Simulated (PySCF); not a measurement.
# C₄H₁₂Si: NMR shieldings, part 1 of 2

What do calculations give for the NMR shieldings of C₄H₁₂Si (`C[Si](C)(C)C`)?

Computed with PySCF 2.14.0 and routines of our own; the level stands in each step. Atoms count from 0.

**What is known from experiment.**

Tetramethylsilane, $\mathrm{Si(CH_3)_4}$: measured properties of the free molecule

Gas electron diffraction gives an Si–C bond length of $1.875\ \text{Å}$ [3], a compiled value. The compiled C–H bond dissociation enthalpy, for loss of H to form $\mathrm{(CH_3)_3SiCH_2}$, is $415.1 \pm 4.2\ \mathrm{kJ\,mol^{-1}}$ at $298\ \mathrm{K}$ [1]. Zero-point energy lowers it by some $30$–$40\ \mathrm{kJ\,mol^{-1}}$ relative to a difference of bare electronic energies, far more than the quoted uncertainty.

Photoelectron spectroscopy of the gas places the Si 2p level at a binding energy of $105.8\ \mathrm{eV}$ [4]. The geminal H–H coupling within a methyl group, from $^1\mathrm{H}$ NMR, is $^2J = -14.1\ \mathrm{Hz}$ [5]; it was probably measured in the liquid rather than the gas and, since the protons are equivalent, likely derived from an H–D coupling.

Photoionisation gives an appearance energy of $13.81 \pm 0.02\ \mathrm{eV}$ for $\mathrm{CH_5Si^+}$ formed with $\mathrm{C_2H_4}$ and $\mathrm{CH_3}$, approximately corrected for hot bands [2]. Because this fragmentation requires rearrangement, the figure is best treated as an upper limit to the reaction enthalpy.

Compiled activation energies for hydrogen abstraction come from Arrhenius fits to gas kinetics, and are not barrier heights on the potential surface. They are $7.2\ \mathrm{kcal\,mol^{-1}}$ for attack by $\mathrm{CF_3}$ and $11.4\ \mathrm{kcal\,mol^{-1}}$ for $\mathrm{C_2H_5}$ [6]. The value for $\mathrm{CH_3}$, $11.0\ \mathrm{kcal\,mol^{-1}}$, is an older determination, and others in the same compilation are lower, near $10\ \mathrm{kcal\,mol^{-1}}$ [6]; it is therefore doubtful.

Sources

[1] a printed reference work, on bond dissociation energies of polyatomic molecules
[2] a printed reference work, on ionization and appearance potentials of silicon compounds
[3] a printed reference work, on gas-phase molecular structures of organic and organometallic molecules
[4] a printed reference work, on core-level binding energies from photoelectron spectroscopy
[5] a printed reference work, on proton NMR spin systems and coupling constants
[6] a printed reference work, on gas-phase hydrogen abstraction by radicals from silanes

This is context; the session makes no direct comparison.

## 1. The starting structure

17 atoms, charge 0, multiplicity 1; geometry from: GFN2-xTB.

## 2. NMR shieldings: PBE/x2c-SVPall-2c, spin–orbit

Job settings and geometry (Å):

```
{"job": {"xc": "PBE", "basis": "x2c-SVPall-2c", "rel": "so", "kind": "hnmr"}, "charge": 0, "multiplicity": 1}
C     -0.406572    -1.213421    -1.419378
Si    -0.001168    -0.000673    -0.001754
C      0.008130     1.785545    -0.675355
C     -1.319794    -0.154927     1.370252
C      1.716091    -0.415535     0.721562
H     -1.379676    -1.003559    -1.853159
H     -0.418731    -2.241638    -1.070248
H      0.327027    -1.147965    -2.217335
H      0.242457     2.501867     0.106393
H     -0.958122     2.057909    -1.089187
H      0.746490     1.907664    -1.462097
H     -2.312057     0.075313     0.994143
H     -1.350945    -1.160472     1.779082
H     -1.116988     0.525824     2.191677
H      1.746276    -1.426357     1.117085
H      2.493128    -0.336762    -0.032799
H      1.977455     0.259220     1.531210
```

With the program's defaults for keys left out, this is: PBE/x2c-SVPall-2c GIAO NMR shielding, X2C with spin-orbit coupling, screened-nuclear two-electron part, Gaussian nuclei, gas phase.

Started as:

```
$ OMP_NUM_THREADS=1 python heavy_run.py task.json out
```

One launch serves the whole session: the jobs run in the order shown.

The program printed:

```text
spin-free SCF
coarse grid: 13408 points
cycle   1  E = -448.9939860692  dE = -4.981e-02  |g| = 7.845e-01  |ddm| = 3.850e+00
cycle   2  E = -448.7900911668  dE =  2.039e-01  |g| = 1.147e+00  |ddm| = 2.041e+00
cycle   3  E = -449.1639577408  dE = -3.739e-01  |g| = 2.294e-02  |ddm| = 1.267e+00
cycle   4  E = -449.1640302808  dE = -7.254e-05  |g| = 1.812e-02  |ddm| = 5.605e-02
cycle   5  E = -449.1641307859  dE = -1.005e-04  |g| = 1.478e-03  |ddm| = 2.564e-02
cycle   6  E = -449.1641309466  dE = -1.606e-07  |g| = 2.832e-04  |ddm| = 1.447e-03
final grid: 121224 points
cycle   7  E = -449.2473391895  dE = -1.443e-05  |g| = 1.459e-02  |ddm| = 3.247e-02
cycle   8  E = -449.2472686983  dE =  7.049e-05  |g| = 2.183e-02  |ddm| = 3.464e-02
cycle   9  E = -449.2473954619  dE = -1.268e-04  |g| = 1.347e-04  |ddm| = 2.108e-02
cycle  10  E = -449.2473954664  dE = -4.464e-09  |g| = 4.652e-05  |ddm| = 2.061e-04
converged SCF energy = -449.2473954664
two-component SCF
cycle   1  E = -449.2472836552  dE = -4.492e+02  |FDS-SDF| = 4.674e-02
cycle   2  E = -449.2474271779  dE = -1.435e-04  |FDS-SDF| = 7.483e-05
cycle   3  E = -449.2474271754  dE =  2.475e-09  |FDS-SDF| = 1.196e-04
cycle   4  E = -449.2474271793  dE = -3.881e-09  |FDS-SDF| = 7.385e-06
converged, E = -449.2474271793

Field gradients (au) and densities at the nuclei (bohr^-3)
atom        Vxx        Vyy        Vzz        centre      nuclear mean
  0 C      0.0405     0.0406    -0.0811        113.825        113.824
  1 Si    -0.0001    -0.0011     0.0012       1645.361       1645.348
  2 C      0.0407     0.0408    -0.0815        113.825        113.825
  3 C      0.0405     0.0408    -0.0813        113.825        113.825
  4 C      0.0407     0.0408    -0.0815        113.825        113.825
  5 H     -0.1626    -0.1703     0.3329          0.368          0.368
  6 H     -0.1625    -0.1702     0.3328          0.368          0.368
  7 H     -0.1626    -0.1703     0.3328          0.368          0.368
  8 H     -0.1626    -0.1703     0.3329          0.368          0.368
  9 H     -0.1626    -0.1703     0.3330          0.368          0.368
 10 H     -0.1626    -0.1703     0.3330          0.368          0.368
 11 H     -0.1626    -0.1703     0.3330          0.368          0.368
 12 H     -0.1626    -0.1702     0.3328          0.368          0.368
 13 H     -0.1625    -0.1702     0.3328          0.368          0.368
 14 H     -0.1626    -0.1703     0.3329          0.368          0.368
 15 H     -0.1626    -0.1703     0.3330          0.368          0.368
 16 H     -0.1626    -0.1703     0.3329          0.368          0.368

Core orbital energies (eV)
atom   shell        mean    spread
  1 Si 1s        -1781.597   0.000
  1 Si 2s         -137.118   0.000
  1 Si 2p1/2       -93.642   0.000
  1 Si 2p3/2       -93.030   0.000

Shielding tensors (ppm)
atom      isotropic    diamagn.    paramagn.     s11        s22        s33       span
  0 C       192.29      246.91      -54.62     189.24     189.34     198.29       9.05
  1 Si      322.76      875.93     -553.17     322.43     322.75     323.10       0.68
  2 C       192.25      246.91      -54.66     189.19     189.28     198.28       9.10
  3 C       192.26      246.90      -54.64     189.21     189.26     198.30       9.08
  4 C       192.25      246.90      -54.65     189.17     189.29     198.29       9.12
  5 H        31.67       30.98        0.70      27.77      29.10      38.14      10.37
  6 H        31.67       30.97        0.70      27.77      29.09      38.15      10.38
  7 H        31.67       30.98        0.69      27.78      29.11      38.14      10.36
  8 H        31.68       30.99        0.68      27.78      29.11      38.14      10.36
  9 H        31.67       30.99        0.69      27.78      29.10      38.14      10.36
 10 H        31.68       30.99        0.69      27.78      29.11      38.14      10.36
 11 H        31.68       30.98        0.69      27.78      29.10      38.15      10.37
 12 H        31.67       30.98        0.69      27.78      29.10      38.15      10.37
 13 H        31.67       30.99        0.68      27.78      29.11      38.13      10.35
 14 H        31.67       30.99        0.69      27.78      29.10      38.14      10.36
 15 H        31.68       30.99        0.69      27.78      29.10      38.15      10.37
 16 H        31.68       31.00        0.68      27.78      29.11      38.14      10.36
```

Run time: 21 s. Hardware: 1 thread of Arm Neoverse V1, shared host; peak memory 1 GiB.

In short:

```
                       quantity      value
energy from spin-orbit coupling  0.0000 Eh
```

## 3. NMR shieldings: PBE/x2c-SVPall-2c, spin-free

Settings changed since step 2:

```diff
@@ -1,2 +1,2 @@
-{"job": {"xc": "PBE", "basis": "x2c-SVPall-2c", "rel": "so", "kind": "hnmr"}, "charge": 0, "multiplicity": 1}
+{"job": {"xc": "PBE", "basis": "x2c-SVPall-2c", "rel": "sf", "kind": "hnmr"}, "charge": 0, "multiplicity": 1}
 C     -0.406572    -1.213421    -1.419378
```

Method: PBE/x2c-SVPall-2c GIAO NMR shielding, spin-free X2C, Gaussian nuclei, gas phase.

The program printed:

```text
spin-free SCF
coarse grid: 13408 points
cycle   1  E = -448.9939860692  dE = -4.981e-02  |g| = 7.845e-01  |ddm| = 3.850e+00
cycle   2  E = -448.7900911668  dE =  2.039e-01  |g| = 1.147e+00  |ddm| = 2.041e+00
cycle   3  E = -449.1639577408  dE = -3.739e-01  |g| = 2.294e-02  |ddm| = 1.267e+00
cycle   4  E = -449.1640302808  dE = -7.254e-05  |g| = 1.812e-02  |ddm| = 5.605e-02
cycle   5  E = -449.1641307859  dE = -1.005e-04  |g| = 1.478e-03  |ddm| = 2.564e-02
cycle   6  E = -449.1641309466  dE = -1.606e-07  |g| = 2.832e-04  |ddm| = 1.447e-03
final grid: 121224 points
cycle   7  E = -449.2473391895  dE = -1.443e-05  |g| = 1.459e-02  |ddm| = 3.247e-02
cycle   8  E = -449.2472686983  dE =  7.049e-05  |g| = 2.183e-02  |ddm| = 3.464e-02
cycle   9  E = -449.2473954619  dE = -1.268e-04  |g| = 1.347e-04  |ddm| = 2.108e-02
cycle  10  E = -449.2473954664  dE = -4.464e-09  |g| = 4.652e-05  |ddm| = 2.061e-04
converged SCF energy = -449.2473954664
check of the scalar solution
cycle   1  E = -449.2473954664  dE = -4.492e+02  |FDS-SDF| = 4.652e-05
cycle   2  E = -449.2473954656  dE =  7.926e-10  |FDS-SDF| = 7.066e-05
converged, E = -449.2473954656

Field gradients (au) and densities at the nuclei (bohr^-3)
atom        Vxx        Vyy        Vzz        centre      nuclear mean
  0 C      0.0405     0.0406    -0.0811        113.824        113.824
  1 Si    -0.0001    -0.0011     0.0012       1645.362       1645.349
  2 C      0.0407     0.0408    -0.0815        113.825        113.825
  3 C      0.0405     0.0408    -0.0813        113.825        113.825
  4 C      0.0407     0.0408    -0.0815        113.825        113.825
  5 H     -0.1626    -0.1703     0.3329          0.368          0.368
  6 H     -0.1625    -0.1702     0.3328          0.368          0.368
  7 H     -0.1626    -0.1703     0.3328          0.368          0.368
  8 H     -0.1626    -0.1703     0.3329          0.368          0.368
  9 H     -0.1626    -0.1703     0.3330          0.368          0.368
 10 H     -0.1626    -0.1703     0.3330          0.368          0.368
 11 H     -0.1626    -0.1703     0.3330          0.368          0.368
 12 H     -0.1626    -0.1702     0.3328          0.368          0.368
 13 H     -0.1625    -0.1702     0.3328          0.368          0.368
 14 H     -0.1626    -0.1703     0.3329          0.368          0.368
 15 H     -0.1626    -0.1703     0.3330          0.368          0.368
 16 H     -0.1626    -0.1703     0.3329          0.368          0.368

Core orbital energies (eV)
atom   shell        mean    spread
  1 Si 1s        -1781.597   0.000
  1 Si 2s         -137.118   0.000
  1 Si 2p          -93.234   0.000

Shielding tensors (ppm)
atom      isotropic    diamagn.    paramagn.     s11        s22        s33       span
  0 C       192.23      247.40      -55.16     189.11     189.20     198.39       9.29
  1 Si      331.75      886.27     -554.52     331.42     331.74     332.09       0.67
  2 C       192.20      247.41      -55.20     189.06     189.15     198.39       9.34
  3 C       192.21      247.39      -55.18     189.08     189.13     198.41       9.33
  4 C       192.20      247.39      -55.19     189.04     189.16     198.41       9.36
  5 H        31.67       30.97        0.70      27.78      29.10      38.14      10.37
  6 H        31.67       30.97        0.70      27.77      29.09      38.15      10.38
  7 H        31.67       30.98        0.70      27.78      29.10      38.14      10.36
  8 H        31.68       30.99        0.69      27.78      29.10      38.15      10.36
  9 H        31.67       30.98        0.69      27.79      29.09      38.14      10.36
 10 H        31.68       30.99        0.69      27.79      29.10      38.15      10.36
 11 H        31.68       30.98        0.70      27.78      29.09      38.16      10.37
 12 H        31.67       30.98        0.69      27.78      29.09      38.15      10.37
 13 H        31.67       30.99        0.69      27.79      29.10      38.13      10.35
 14 H        31.67       30.99        0.69      27.79      29.09      38.15      10.36
 15 H        31.68       30.99        0.69      27.78      29.09      38.15      10.37
 16 H        31.68       30.99        0.68      27.79      29.10      38.14      10.35
```

Wall time 12 s (1 thread of Arm Neoverse V1, shared host); peak memory 1 GiB.

## 4. NMR shieldings: PBE/x2c-SVPall-2c in water, spin–orbit

Settings changed since step 3:

```diff
@@ -1,2 +1,2 @@
-{"job": {"xc": "PBE", "basis": "x2c-SVPall-2c", "rel": "sf", "kind": "hnmr"}, "charge": 0, "multiplicity": 1}
+{"job": {"xc": "PBE", "basis": "x2c-SVPall-2c", "rel": "so", "solvent": "water", "kind": "hnmr"}, "charge": 0, "multiplicity": 1}
 C     -0.406572    -1.213421    -1.419378
```

With the program's defaults for keys left out, this is: PBE/x2c-SVPall-2c GIAO NMR shielding, X2C with spin-orbit coupling, screened-nuclear two-electron part, Gaussian nuclei, IEF-PCM water.

The program printed:

```text
spin-free SCF
coarse grid: 13408 points
cycle   1  E = -448.9981984461  dE = -5.353e-02  |g| = 7.786e-01  |ddm| = 3.850e+00
cycle   2  E = -448.8110454934  dE =  1.872e-01  |g| = 1.118e+00  |ddm| = 1.960e+00
cycle   3  E = -449.1652921192  dE = -3.542e-01  |g| = 1.516e-02  |ddm| = 1.200e+00
cycle   4  E = -449.1653387354  dE = -4.662e-05  |g| = 8.528e-03  |ddm| = 2.960e-02
cycle   5  E = -449.1653618682  dE = -2.313e-05  |g| = 1.589e-03  |ddm| = 1.335e-02
cycle   6  E = -449.1653622780  dE = -4.098e-07  |g| = 2.446e-04  |ddm| = 2.010e-03
final grid: 121224 points
cycle   7  E = -449.2485602044  dE = -1.540e-05  |g| = 1.450e-02  |ddm| = 3.240e-02
cycle   8  E = -449.2484948370  dE =  6.537e-05  |g| = 2.136e-02  |ddm| = 3.373e-02
cycle   9  E = -449.2486157740  dE = -1.209e-04  |g| = 1.877e-04  |ddm| = 2.029e-02
cycle  10  E = -449.2486157825  dE = -8.531e-09  |g| = 8.478e-05  |ddm| = 3.605e-04
converged SCF energy = -449.2486157825
two-component SCF
cycle   1  E = -449.2485039724  dE = -4.492e+02  |FDS-SDF| = 4.674e-02
cycle   2  E = -449.2486474922  dE = -1.435e-04  |FDS-SDF| = 9.127e-05
cycle   3  E = -449.2486474905  dE =  1.647e-09  |FDS-SDF| = 1.209e-04
cycle   4  E = -449.2486474948  dE = -4.229e-09  |FDS-SDF| = 1.360e-05
converged, E = -449.2486474948

Field gradients (au) and densities at the nuclei (bohr^-3)
atom        Vxx        Vyy        Vzz        centre      nuclear mean
  0 C      0.0394     0.0396    -0.0790        113.823        113.823
  1 Si    -0.0001    -0.0012     0.0012       1645.358       1645.345
  2 C      0.0397     0.0397    -0.0794        113.823        113.823
  3 C      0.0394     0.0398    -0.0793        113.823        113.823
  4 C      0.0397     0.0397    -0.0794        113.823        113.823
  5 H     -0.1626    -0.1703     0.3328          0.367          0.367
  6 H     -0.1625    -0.1702     0.3327          0.367          0.367
  7 H     -0.1625    -0.1702     0.3328          0.367          0.367
  8 H     -0.1626    -0.1703     0.3328          0.367          0.367
  9 H     -0.1626    -0.1703     0.3329          0.367          0.367
 10 H     -0.1626    -0.1703     0.3329          0.367          0.367
 11 H     -0.1626    -0.1703     0.3329          0.367          0.367
 12 H     -0.1626    -0.1702     0.3328          0.367          0.367
 13 H     -0.1625    -0.1702     0.3327          0.367          0.367
 14 H     -0.1626    -0.1703     0.3329          0.367          0.367
 15 H     -0.1626    -0.1703     0.3329          0.367          0.367
 16 H     -0.1626    -0.1703     0.3328          0.367          0.367

Core orbital energies (eV)
atom   shell        mean    spread
  1 Si 1s        -1781.508   0.000
  1 Si 2s         -137.027   0.000
  1 Si 2p1/2       -93.551   0.000
  1 Si 2p3/2       -92.939   0.000

Shielding tensors (ppm)
atom      isotropic    diamagn.    paramagn.     s11        s22        s33       span
  0 C       193.13      247.23      -54.10     190.03     190.12     199.22       9.19
  1 Si      322.68      875.96     -553.28     322.34     322.66     323.03       0.68
  2 C       193.09      247.24      -54.15     189.98     190.07     199.21       9.24
  3 C       193.09      247.22      -54.13     190.00     190.05     199.23       9.23
  4 C       193.09      247.23      -54.14     189.97     190.08     199.23       9.26
  5 H        31.65       31.00        0.66      27.70      29.07      38.17      10.47
  6 H        31.65       30.99        0.66      27.70      29.06      38.18      10.48
  7 H        31.65       31.00        0.65      27.71      29.07      38.17      10.46
  8 H        31.65       31.01        0.64      27.71      29.08      38.17      10.46
  9 H        31.65       31.01        0.65      27.71      29.07      38.17      10.46
 10 H        31.66       31.01        0.65      27.71      29.08      38.18      10.46
 11 H        31.65       31.00        0.65      27.71      29.07      38.18      10.47
 12 H        31.65       31.00        0.65      27.71      29.07      38.18      10.47
 13 H        31.65       31.01        0.64      27.71      29.08      38.16      10.45
 14 H        31.65       31.01        0.65      27.72      29.07      38.18      10.46
 15 H        31.65       31.01        0.65      27.71      29.07      38.18      10.47
 16 H        31.66       31.02        0.64      27.72      29.08      38.17      10.46
```

Wall time 23 s (1 thread of Arm Neoverse V1, shared host); peak memory 1.1 GiB.

From this job:

```
                       quantity      value
energy from spin-orbit coupling  0.0000 Eh
```

## 5. NMR shieldings: PBE/x2c-SVPall-2c in water, spin-free

Settings changed since step 4:

```diff
@@ -1,2 +1,2 @@
-{"job": {"xc": "PBE", "basis": "x2c-SVPall-2c", "rel": "so", "solvent": "water", "kind": "hnmr"}, "charge": 0, "multiplicity": 1}
+{"job": {"xc": "PBE", "basis": "x2c-SVPall-2c", "rel": "sf", "solvent": "water", "kind": "hnmr"}, "charge": 0, "multiplicity": 1}
 C     -0.406572    -1.213421    -1.419378
```

Method: PBE/x2c-SVPall-2c GIAO NMR shielding, spin-free X2C, Gaussian nuclei, IEF-PCM water.

The program printed:

```text
spin-free SCF
coarse grid: 13408 points
cycle   1  E = -448.9981984461  dE = -5.353e-02  |g| = 7.786e-01  |ddm| = 3.850e+00
cycle   2  E = -448.8110454934  dE =  1.872e-01  |g| = 1.118e+00  |ddm| = 1.960e+00
cycle   3  E = -449.1652921192  dE = -3.542e-01  |g| = 1.516e-02  |ddm| = 1.200e+00
cycle   4  E = -449.1653387354  dE = -4.662e-05  |g| = 8.528e-03  |ddm| = 2.960e-02
cycle   5  E = -449.1653618682  dE = -2.313e-05  |g| = 1.589e-03  |ddm| = 1.335e-02
cycle   6  E = -449.1653622780  dE = -4.098e-07  |g| = 2.446e-04  |ddm| = 2.010e-03
final grid: 121224 points
cycle   7  E = -449.2485602044  dE = -1.540e-05  |g| = 1.450e-02  |ddm| = 3.240e-02
cycle   8  E = -449.2484948370  dE =  6.537e-05  |g| = 2.136e-02  |ddm| = 3.373e-02
cycle   9  E = -449.2486157740  dE = -1.209e-04  |g| = 1.877e-04  |ddm| = 2.029e-02
cycle  10  E = -449.2486157825  dE = -8.531e-09  |g| = 8.478e-05  |ddm| = 3.605e-04
converged SCF energy = -449.2486157825
check of the scalar solution
cycle   1  E = -449.2486157825  dE = -4.492e+02  |FDS-SDF| = 8.478e-05
cycle   2  E = -449.2486157817  dE =  8.549e-10  |FDS-SDF| = 9.994e-05
cycle   3  E = -449.2486157844  dE = -2.731e-09  |FDS-SDF| = 1.089e-05
converged, E = -449.2486157844

Field gradients (au) and densities at the nuclei (bohr^-3)
atom        Vxx        Vyy        Vzz        centre      nuclear mean
  0 C      0.0394     0.0396    -0.0790        113.823        113.823
  1 Si    -0.0001    -0.0012     0.0012       1645.359       1645.346
  2 C      0.0397     0.0397    -0.0794        113.823        113.823
  3 C      0.0394     0.0398    -0.0793        113.823        113.823
  4 C      0.0397     0.0397    -0.0794        113.823        113.823
  5 H     -0.1626    -0.1703     0.3328          0.367          0.367
  6 H     -0.1625    -0.1702     0.3327          0.367          0.367
  7 H     -0.1625    -0.1702     0.3328          0.367          0.367
  8 H     -0.1626    -0.1703     0.3328          0.367          0.367
  9 H     -0.1626    -0.1703     0.3329          0.367          0.367
 10 H     -0.1626    -0.1703     0.3329          0.367          0.367
 11 H     -0.1626    -0.1703     0.3329          0.367          0.367
 12 H     -0.1626    -0.1702     0.3328          0.367          0.367
 13 H     -0.1625    -0.1702     0.3327          0.367          0.367
 14 H     -0.1626    -0.1703     0.3329          0.367          0.367
 15 H     -0.1626    -0.1703     0.3329          0.367          0.367
 16 H     -0.1626    -0.1703     0.3328          0.367          0.367

Core orbital energies (eV)
atom   shell        mean    spread
  1 Si 1s        -1781.508   0.000
  1 Si 2s         -137.027   0.000
  1 Si 2p          -93.142   0.000

Shielding tensors (ppm)
atom      isotropic    diamagn.    paramagn.     s11        s22        s33       span
  0 C       193.08      247.72      -54.65     189.90     189.99     199.33       9.43
  1 Si      331.67      886.29     -554.62     331.34     331.66     332.02       0.68
  2 C       193.04      247.73      -54.69     189.84     189.94     199.32       9.48
  3 C       193.04      247.71      -54.67     189.87     189.91     199.34       9.47
  4 C       193.04      247.72      -54.68     189.83     189.95     199.34       9.51
  5 H        31.65       30.99        0.66      27.71      29.06      38.18      10.47
  6 H        31.65       30.99        0.66      27.71      29.06      38.18      10.48
  7 H        31.65       31.00        0.65      27.71      29.07      38.17      10.46
  8 H        31.65       31.01        0.64      27.72      29.07      38.18      10.46
  9 H        31.65       31.00        0.65      27.72      29.06      38.18      10.46
 10 H        31.66       31.01        0.65      27.72      29.07      38.18      10.46
 11 H        31.65       31.00        0.65      27.72      29.06      38.19      10.47
 12 H        31.65       31.00        0.65      27.71      29.06      38.18      10.47
 13 H        31.65       31.01        0.64      27.72      29.07      38.17      10.45
 14 H        31.65       31.01        0.65      27.72      29.06      38.18      10.46
 15 H        31.65       31.01        0.65      27.72      29.06      38.18      10.47
 16 H        31.66       31.01        0.64      27.72      29.07      38.17      10.45
```

It took 13 s on 1 thread of Arm Neoverse V1, shared host; peak memory 1 GiB.

(Continued in part 2 of 2.)
